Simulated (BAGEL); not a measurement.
# One shape, several levels: doublet [GeSiNH7]+

Wanted: a comparison of 4 runs (ROHF/6-31G*, UHF/6-31G*, ROHF/def2-SVP, UHF/def2-SVP) of doublet [GeSiNH7]+. 

Program for the calculation: BAGEL 1.2.2.

### 1 The system as given

[GeSiNH7]+: 10 atoms, total charge +1, spin state doublet. As SMILES of the parent species, `[SiH3][NH][GeH3]`. The shape is that of a PBE0-D4/def2-TZVP optimisation. That shape belongs to the parent species and isn't relaxed for this state.

Bond lengths: Si1–N2 1.718 Å, N2–Ge3 1.839 Å, Si1–H4 1.486 Å, Si1–H5 1.489 Å, Si1–H6 1.492 Å, N2–H7 1.009 Å, Ge3–H8 1.534 Å, Ge3–H9 1.543 Å, Ge3–H10 1.538 Å. Some angles: Si1–N2–Ge3 127.5°, Si1–N2–H7 117.0°, Ge3–N2–H7 114.2°, N2–Si1–H4 107.3°, N2–Si1–H5 110.3°, N2–Si1–H6 114.2°, N2–Ge3–H8 106.7°, N2–Ge3–H9 111.7°, N2–Ge3–H10 108.4°, H4–Si1–H5 110.0°.

### 2 A single-point energy at ROHF/6-31G(d) (density fitting with cc-pvqz-jkfit, spherical functions) (run 1)

Input file job.json:

```json
{ "bagel": [

{
  "title": "molecule",
  "basis": "6-31gs.json",
  "df_basis": "cc-pvqz-jkfit",
  "angstrom": true,
  "geometry": [
    { "atom": "Si", "xyz": [   -1.146800,    0.522200,   -0.945600 ] },
    { "atom": "N", "xyz": [    0.461400,    0.319100,   -0.375700 ] },
    { "atom": "Ge", "xyz": [    1.020100,   -0.675800,    1.066200 ] },
    { "atom": "H", "xyz": [   -1.923700,   -0.668500,   -0.512900 ] },
    { "atom": "H", "xyz": [   -1.160200,    0.627200,   -2.430500 ] },
    { "atom": "H", "xyz": [   -1.835500,    1.735800,   -0.416100 ] },
    { "atom": "H", "xyz": [    1.159100,    0.952900,   -0.736500 ] },
    { "atom": "H", "xyz": [   -0.018900,   -1.787400,    1.262400 ] },
    { "atom": "H", "xyz": [    1.119900,    0.180400,    2.345600 ] },
    { "atom": "H", "xyz": [    2.407800,   -1.257200,    0.745900 ] }
  ]
},
{
  "title": "rohf",
  "charge": 1,
  "nopen": 1
},
{
  "title": "print",
  "file": "orbitals.molden",
  "orbitals": true
}

]}
```

The basis set 6-31G* is read from a file made from the Basis Set Exchange's data (not shown).

Launch:

```bash
BAGEL_NUM_THREADS=1 BAGEL job.json > job.out
```

What it wrote:

```text
* using 1 threads per process

  ===============================================================
  ===============================================================

  *** Geometry ***

  { "atom" : "Si", "xyz" : [     -2.167138,      0.986815,     -1.786925 ] },
  { "atom" : "N", "xyz" : [      0.871920,      0.603012,     -0.709970 ] },
  { "atom" : "Ge", "xyz" : [      1.927710,     -1.277077,      2.014826 ] },
[... 6 lines of this table left out ...]
  { "atom" : "H", "xyz" : [      4.550083,     -2.375764,      1.409547 ] },

  Number of auxiliary basis functions:      829

  Since a DF basis is specified, we compute 2- and 3-index integrals:
    o Being stored without compression. Storage requirement is 0.040 GB

  Number of basis functions:       78
  Number of electrons      :       60

    * METHOD: MOLECULE                             0.84

  *** Open-shell HF ***

  === Nuclear Repulsion ===
   261.2513747906

      * DIIS with orbital gradients will be used.

  === ROHF iteration (6-31gs.json) ===
      0      -2422.01240415          0.03069571           0.32
      1      -2422.11519645          0.02478345           0.30
      2      -2422.15841054          0.01693769           0.30
[... 16 lines of this table left out ...]
     19      -2422.21389828          0.00000001           0.29
    * SCF iteration converged.

    * S^2 (ROHF) is 0.7500

    * Permanent dipole moment:
           (   -0.209834,    -0.839619,     0.730635) a.u.

    * METHOD: ROHF                                 6.12

    * METHOD: PRINT                                0.02

  ===============================================================
```

It took 7.5 s on 1 thread of Intel Xeon Platinum 8375C at 2.90GHz (Ice Lake), shared host; peak memory 0.19 GiB.

### 3 The energy at UHF/6-31G(d) (density fitting with cc-pvqz-jkfit, spherical functions) (run 2)

Input file input.json:

```json
{ "bagel": [

{
  "title": "molecule",
  "basis": "6-31gs.json",
  "df_basis": "cc-pvqz-jkfit",
  "angstrom": true,
  "geometry": [
    { "atom": "Si", "xyz": [   -1.146800,    0.522200,   -0.945600 ] },
    { "atom": "N", "xyz": [    0.461400,    0.319100,   -0.375700 ] },
    { "atom": "Ge", "xyz": [    1.020100,   -0.675800,    1.066200 ] },
    { "atom": "H", "xyz": [   -1.923700,   -0.668500,   -0.512900 ] },
    { "atom": "H", "xyz": [   -1.160200,    0.627200,   -2.430500 ] },
    { "atom": "H", "xyz": [   -1.835500,    1.735800,   -0.416100 ] },
    { "atom": "H", "xyz": [    1.159100,    0.952900,   -0.736500 ] },
    { "atom": "H", "xyz": [   -0.018900,   -1.787400,    1.262400 ] },
    { "atom": "H", "xyz": [    1.119900,    0.180400,    2.345600 ] },
    { "atom": "H", "xyz": [    2.407800,   -1.257200,    0.745900 ] }
  ]
},
{ "title": "uhf", "charge": 1, "nopen": 1 },
{ "title": "print", "file": "orbitals.molden", "orbitals": true }

]}
```

The basis set 6-31G* is read from a file made from the Basis Set Exchange's data (not shown).

Launch:

```bash
BAGEL_NUM_THREADS=1 BAGEL input.json > input.out
```

What it wrote:

```text
* using 1 threads per process

  ===============================================================
  ===============================================================

  *** Geometry ***

  { "atom" : "Si", "xyz" : [     -2.167138,      0.986815,     -1.786925 ] },
  { "atom" : "N", "xyz" : [      0.871920,      0.603012,     -0.709970 ] },
  { "atom" : "Ge", "xyz" : [      1.927710,     -1.277077,      2.014826 ] },
[... 6 lines of this table left out ...]
  { "atom" : "H", "xyz" : [      4.550083,     -2.375764,      1.409547 ] },

  Number of auxiliary basis functions:      829

  Since a DF basis is specified, we compute 2- and 3-index integrals:
    o Being stored without compression. Storage requirement is 0.040 GB

  Number of basis functions:       78
  Number of electrons      :       60

    * METHOD: MOLECULE                             0.87

  *** Open-shell HF ***

  === Nuclear Repulsion ===
   261.2513747906

      * DIIS with orbital gradients will be used.

  === UHF iteration (6-31gs.json) ===
      0      -2422.01240415          0.03069571           0.31
      1      -2422.12673726          0.02389446           0.28
      2      -2422.17329853          0.01544567           0.28
[... 19 lines of this table left out ...]
     22      -2422.21904440          0.00000001           0.29
    * SCF iteration converged.

    * S^2 (UHF) is 0.7641

    * Permanent dipole moment:
           (   -0.197200,    -0.846195,     0.726989) a.u.

    * METHOD: UHF                                  7.03

    * METHOD: PRINT                                0.01

  ===============================================================
```

It took 8.7 s on 1 thread of Intel Xeon Platinum 8375C at 2.90GHz (Ice Lake), shared host; peak memory 0.19 GiB.

### 4 A single-point energy at ROHF/def2-SVP (density fitting with cc-pvqz-jkfit) (run 3)

Input file input.json:

```json
{ "bagel" : [

{
  "title" : "molecule",
  "basis" : "svp",
  "df_basis" : "cc-pvqz-jkfit",
  "angstrom" : "true",
  "geometry" : [
    { "atom" : "Si", "xyz" : [   -1.146800,    0.522200,   -0.945600 ] },
    { "atom" : "N", "xyz" : [    0.461400,    0.319100,   -0.375700 ] },
    { "atom" : "Ge", "xyz" : [    1.020100,   -0.675800,    1.066200 ] },
    { "atom" : "H", "xyz" : [   -1.923700,   -0.668500,   -0.512900 ] },
    { "atom" : "H", "xyz" : [   -1.160200,    0.627200,   -2.430500 ] },
    { "atom" : "H", "xyz" : [   -1.835500,    1.735800,   -0.416100 ] },
    { "atom" : "H", "xyz" : [    1.159100,    0.952900,   -0.736500 ] },
    { "atom" : "H", "xyz" : [   -0.018900,   -1.787400,    1.262400 ] },
    { "atom" : "H", "xyz" : [    1.119900,    0.180400,    2.345600 ] },
    { "atom" : "H", "xyz" : [    2.407800,   -1.257200,    0.745900 ] }
  ]
},
{
  "title" : "rohf",
  "charge" : 1,
  "nopen" : 1
},
{
  "title" : "print",
  "file" : "orbitals.molden",
  "orbitals" : "true"
}

]}
```

Launch:

```bash
BAGEL_NUM_THREADS=1 BAGEL input.json > input.out
```

What it wrote:

```text
* using 1 threads per process

  ===============================================================
  ===============================================================

  *** Geometry ***

  { "atom" : "Si", "xyz" : [     -2.167138,      0.986815,     -1.786925 ] },
  { "atom" : "N", "xyz" : [      0.871920,      0.603012,     -0.709970 ] },
  { "atom" : "Ge", "xyz" : [      1.927710,     -1.277077,      2.014826 ] },
[... 6 lines of this table left out ...]
  { "atom" : "H", "xyz" : [      4.550083,     -2.375764,      1.409547 ] },

  Number of auxiliary basis functions:      829

  Since a DF basis is specified, we compute 2- and 3-index integrals:
    o Being stored without compression. Storage requirement is 0.065 GB

  Number of basis functions:       99
  Number of electrons      :       60

    * METHOD: MOLECULE                             0.84

  *** Open-shell HF ***

  === Nuclear Repulsion ===
   261.2513747906

      * DIIS with orbital gradients will be used.

  === ROHF iteration (svp) ===
      0      -2421.97202645          0.02108627           0.40
      1      -2422.06715274          0.01587019           0.39
      2      -2422.09960510          0.00983373           0.43
[... 16 lines of this table left out ...]
     19      -2422.13485004          0.00000001           0.39
    * SCF iteration converged.

    * S^2 (ROHF) is 0.7500

    * Permanent dipole moment:
           (   -0.160622,    -0.821451,     0.745231) a.u.

    * METHOD: ROHF                                 8.28

    * METHOD: PRINT                                0.02

  ===============================================================
```

Run time: 9.9 s. Hardware: 1 thread of Intel Xeon Platinum 8375C at 2.90GHz (Ice Lake), shared host; peak memory 0.23 GiB.

### 5 The energy at UHF/def2-SVP (density fitting with cc-pvqz-jkfit) (run 4)

Input file hf.json:

```json
{ "bagel": [

{
  "title": "molecule",
  "basis": "svp",
  "df_basis": "cc-pvqz-jkfit",
  "angstrom": true,
  "geometry": [
    { "atom": "Si", "xyz": [      -1.146800,       0.522200,      -0.945600 ] },
    { "atom": "N", "xyz": [       0.461400,       0.319100,      -0.375700 ] },
    { "atom": "Ge", "xyz": [       1.020100,      -0.675800,       1.066200 ] },
    { "atom": "H", "xyz": [      -1.923700,      -0.668500,      -0.512900 ] },
    { "atom": "H", "xyz": [      -1.160200,       0.627200,      -2.430500 ] },
    { "atom": "H", "xyz": [      -1.835500,       1.735800,      -0.416100 ] },
    { "atom": "H", "xyz": [       1.159100,       0.952900,      -0.736500 ] },
    { "atom": "H", "xyz": [      -0.018900,      -1.787400,       1.262400 ] },
    { "atom": "H", "xyz": [       1.119900,       0.180400,       2.345600 ] },
    { "atom": "H", "xyz": [       2.407800,      -1.257200,       0.745900 ] }
  ]
},

{
  "title": "uhf",
  "charge": 1,
  "nopen": 1
},

{
  "title": "print",
  "file": "orbitals.molden",
  "orbitals": true
}

]}
```

Launch:

```bash
BAGEL_NUM_THREADS=1 BAGEL hf.json > hf.out
```

What it wrote:

```text
* using 1 threads per process

  ===============================================================
  ===============================================================

  *** Geometry ***

  { "atom" : "Si", "xyz" : [     -2.167138,      0.986815,     -1.786925 ] },
  { "atom" : "N", "xyz" : [      0.871920,      0.603012,     -0.709970 ] },
  { "atom" : "Ge", "xyz" : [      1.927710,     -1.277077,      2.014826 ] },
[... 6 lines of this table left out ...]
  { "atom" : "H", "xyz" : [      4.550083,     -2.375764,      1.409547 ] },

  Number of auxiliary basis functions:      829

  Since a DF basis is specified, we compute 2- and 3-index integrals:
    o Being stored without compression. Storage requirement is 0.065 GB

  Number of basis functions:       99
  Number of electrons      :       60

    * METHOD: MOLECULE                             0.87

  *** Open-shell HF ***

  === Nuclear Repulsion ===
   261.2513747906

      * DIIS with orbital gradients will be used.

  === UHF iteration (svp) ===
      0      -2421.97202645          0.02108627           0.38
      1      -2422.07725780          0.01522796           0.37
      2      -2422.11126873          0.00892881           0.41
[... 18 lines of this table left out ...]
     21      -2422.14002522          0.00000001           0.38
    * SCF iteration converged.

    * S^2 (UHF) is 0.7645

    * Permanent dipole moment:
           (   -0.146805,    -0.829152,     0.741357) a.u.

    * METHOD: UHF                                  8.71

    * METHOD: PRINT                                0.02

  ===============================================================
```

Wall time 10 s (1 thread of Intel Xeon Platinum 8375C at 2.90GHz (Ice Lake), shared host); peak memory 0.23 GiB.

### 6 Overview of the runs

```
run                                                                  level   energy (Eh)   ⟨S²⟩  wall time
  1  ROHF/6-31G* (density fitting with cc-pvqz-jkfit, spherical functions)  -2422.213898  0.750      7.5 s
  2   UHF/6-31G* (density fitting with cc-pvqz-jkfit, spherical functions)  -2422.219044  0.764      8.7 s
  3                     ROHF/def2-SVP (density fitting with cc-pvqz-jkfit)  -2422.134850  0.750      9.9 s
  4                      UHF/def2-SVP (density fitting with cc-pvqz-jkfit)  -2422.140025  0.764       10 s
```

### 7 Summary of results

```
           quantity           value
run 4: total energy  -2422.14003 Eh
        run 4: ⟨S²⟩           0.764
```

**Reading.** Over the runs the total energy spans 2.291 eV. All runs together took 36 s, the longest 10 s.
